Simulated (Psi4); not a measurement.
# HSE06/def2-TZVPP run of GeHF (SMILES [F][GeH])

What is the energy change on altering one bond length of GeHF at HSE06/def2-TZVPP? 

The calculation is run with Psi4 1.11.

### 1 The molecule

GeHF has 3 atoms, charge 0, and is taken as a singlet. SMILES: `[F][GeH]`. The shape is that of a PBE0-D4/def2-TZVP optimisation.

Bond lengths: F1–Ge2 1.757 Å, Ge2–H3 1.609 Å. Angles: F1–Ge2–H3 94.2°.

### 2 Energy and gradient at HSE06/def2-TZVPP

Contents of calc.in:

```
memory 1.6 GB

molecule geom {
  0 1
  F      0.672100     1.012600     0.469700
  Ge    -0.657900     0.195200    -0.335600
  H     -0.025200    -1.272700    -0.147400
  units angstrom
  symmetry c1
}

set reference rks
set puream true
set e_convergence 1e-09
set d_convergence 1e-08
set scf_type pk
set dft_radial_points 99
set dft_spherical_points 590

energy_value, wavefunction = gradient('hse06/def2-TZVPP', return_wfn=True)
```

Launch:

```console
psi4 calc.in calc.out -n 1
```

calc.out (excerpt; [...] marks lines left out):

```text
[...]
  Running in c1 symmetry.
[...]
  Nuclear repulsion =   99.212640357430828
[...]
  Multiplicity = 1
[...]
  Nalpha       = 21
  Nbeta        = 21
[...]
    Number of basis functions: 93
[...]
   @RKS iter   1: -2175.76919912298990   -2.22280e+00   3.19734e-02 DIIS/ADIIS
[...]
   @RKS iter  11: -2177.13811376450258   -9.09495e-13   3.09791e-09 DIIS
[...]
    Orbital Energies [Eh]
    ---------------------
    Doubly Occupied:
       1A   -399.125995     2A    -49.933419     3A    -44.408987
       4A    -44.406293     5A    -44.404733     6A    -24.723625
       7A     -6.303064     8A     -4.461060     9A     -4.453554
      10A     -4.447729    11A     -1.263485    12A     -1.252596
      13A     -1.247335    14A     -1.247274    15A     -1.241040
      16A     -1.146608    17A     -0.536175    18A     -0.416765
      19A     -0.408781    20A     -0.388096    21A     -0.251299
[...]
  @RKS Final Energy: -2177.13811376450258
   => Energetics <=
    Nuclear Repulsion Energy =             99.2126403574308284
    One-Electron Energy =               -3232.4286269047083806
    Two-Electron Energy =                1024.2993723779225093
    DFT Exchange-Correlation Energy =     -68.2214995951470655
    Empirical Dispersion Energy =           0.0000000000000000
    VV10 Nonlocal Energy =                  0.0000000000000000
    Total Energy =                      -2177.1381137645021226
[...]
 Multipole Moments:
 ------------------------------------------------------------------------------------
     Multipole            Electronic (a.u.)      Nuclear  (a.u.)        Total (a.u.)
 ------------------------------------------------------------------------------------
 L = 1.  Multiply by 2.5417464519 to convert [e a0] to [Debye]
 Dipole X            :         -2.8265926            2.1520645           -0.6745280
 Dipole Y            :          0.4335366           -0.7472827           -0.3137461
 Dipole Z            :          0.0000000           -0.0000000            0.0000000
 Magnitude           :                                                    0.7439252
[...]
  -Total Gradient:
     Atom            X                  Y                   Z
    ------   -----------------  -----------------  -----------------
       1       -0.000853466516    -0.000444076852     0.000000000000
       2        0.001048880161     0.000161286407     0.000000000000
       3       -0.000132424738     0.000287101905    -0.000000000000
[...]
```

It took 22 s on 1 thread of Intel Xeon 6975P-C (Granite Rapids), shared host; peak memory 0.83 GiB.

### 3 The distorted shape: the energy at HSE06/def2-TZVPP

Contents of job.dat:

```
memory 1.6 GB

molecule mol {
  0 1
  F
  Ge 1 r2
  H 2 r3 1 a3

  r2 = 3.8645
  r3 = 1.60949
  a3 = 94.19502
  units angstrom
  symmetry c1
  no_reorient
  no_com
}

set {
  basis def2-TZVPP
  puream true
  e_convergence 1e-09
  d_convergence 1e-08
  scf_type pk
  dft_radial_points 99
  dft_spherical_points 590
}

e, wfn = energy('hse06', return_wfn=True)
print_variables()
```

Launch:

```console
psi4 -n 1 job.dat job.out
```

job.out (excerpt; [...] marks lines left out):

```text
[...]
  Running in c1 symmetry.
[...]
  Nuclear repulsion =   51.067054346532117
[...]
  Multiplicity = 1
[...]
  Nalpha       = 21
  Nbeta        = 21
[...]
    Number of basis functions: 93
[...]
   @RKS iter   1: -2175.56127765016299   -2.43546e+00   3.16408e-02 DIIS/ADIIS
[...]
   @RKS iter  19: -2176.94960093408463    0.00000e+00   2.07287e-09 DIIS
[...]
    Orbital Energies [Eh]
    ---------------------
    Doubly Occupied:
       1A   -399.224900     2A    -50.032009     3A    -44.507248
       4A    -44.505916     5A    -44.502683     6A    -24.577104
       7A     -6.398352     8A     -4.555354     9A     -4.550719
      10A     -4.540903    11A     -1.348584    12A     -1.348180
      13A     -1.339967    14A     -1.336011    15A     -1.335441
      16A     -0.969739    17A     -0.578050    18A     -0.347714
      19A     -0.237515    20A     -0.237415    21A     -0.231544
[...]
  @RKS Final Energy: -2176.94960093408463
   => Energetics <=
    Nuclear Repulsion Energy =             51.0670543465321174
    One-Electron Energy =               -3134.5572956735836669
    Two-Electron Energy =                 974.6526830519809437
    DFT Exchange-Correlation Energy =     -68.1120426590142642
    Empirical Dispersion Energy =           0.0000000000000000
    VV10 Nonlocal Energy =                  0.0000000000000000
    Total Energy =                      -2176.9496009340846285
[...]
 Multipole Moments:
 ------------------------------------------------------------------------------------
     Multipole            Electronic (a.u.)      Nuclear  (a.u.)        Total (a.u.)
 ------------------------------------------------------------------------------------
 L = 1.  Multiply by 2.5417464519 to convert [e a0] to [Debye]
 Dipole X            :         -1.5973196            1.6663604            0.0690408
 Dipole Y            :         -7.6126072            3.5641879           -4.0484193
 Dipole Z            :         -0.0000000            0.0000000           -0.0000000
 Magnitude           :                                                    4.0490079
[...]
```

It took 17 s on 1 thread of Intel Xeon 6975P-C (Granite Rapids), shared host; peak memory 0.76 GiB.

### 4 Outcome

At HSE06/def2-TZVPP:

| quantity | value |
| --- | --- |
| first shape: total energy | -2177.13811 Eh |
| first shape: dipole moment | 1.89 D |
| first shape: HOMO energy | -6.84 eV |
| first shape: LUMO energy | -3.24 eV |
| first shape: HOMO–LUMO gap | 3.60 eV |
| first shape: largest force on an atom | 0.055 eV/Å |
| distorted shape: total energy | -2176.94960 Eh |
| distorted shape: dipole moment | 10.29 D |
| distorted shape: HOMO energy | -6.30 eV |
| distorted shape: LUMO energy | -5.55 eV |
| distorted shape: HOMO–LUMO gap | 0.75 eV |
| energy change with the F1–Ge2 bond stretched from 1.757 to 3.865 Å | 5.130 eV |

One bond (distorted shape) is far stretched, which a spin-restricted single reference describes badly; a broken-symmetry solution may lie lower. With the F1–Ge2 bond stretched from 1.757 to 3.865 Å the energy rises by 5.13 eV (118 kcal/mol). The first shape isn't relaxed at this level, so the change isn't measured from a minimum. A restricted reference can't describe the breaking bond well at this length.
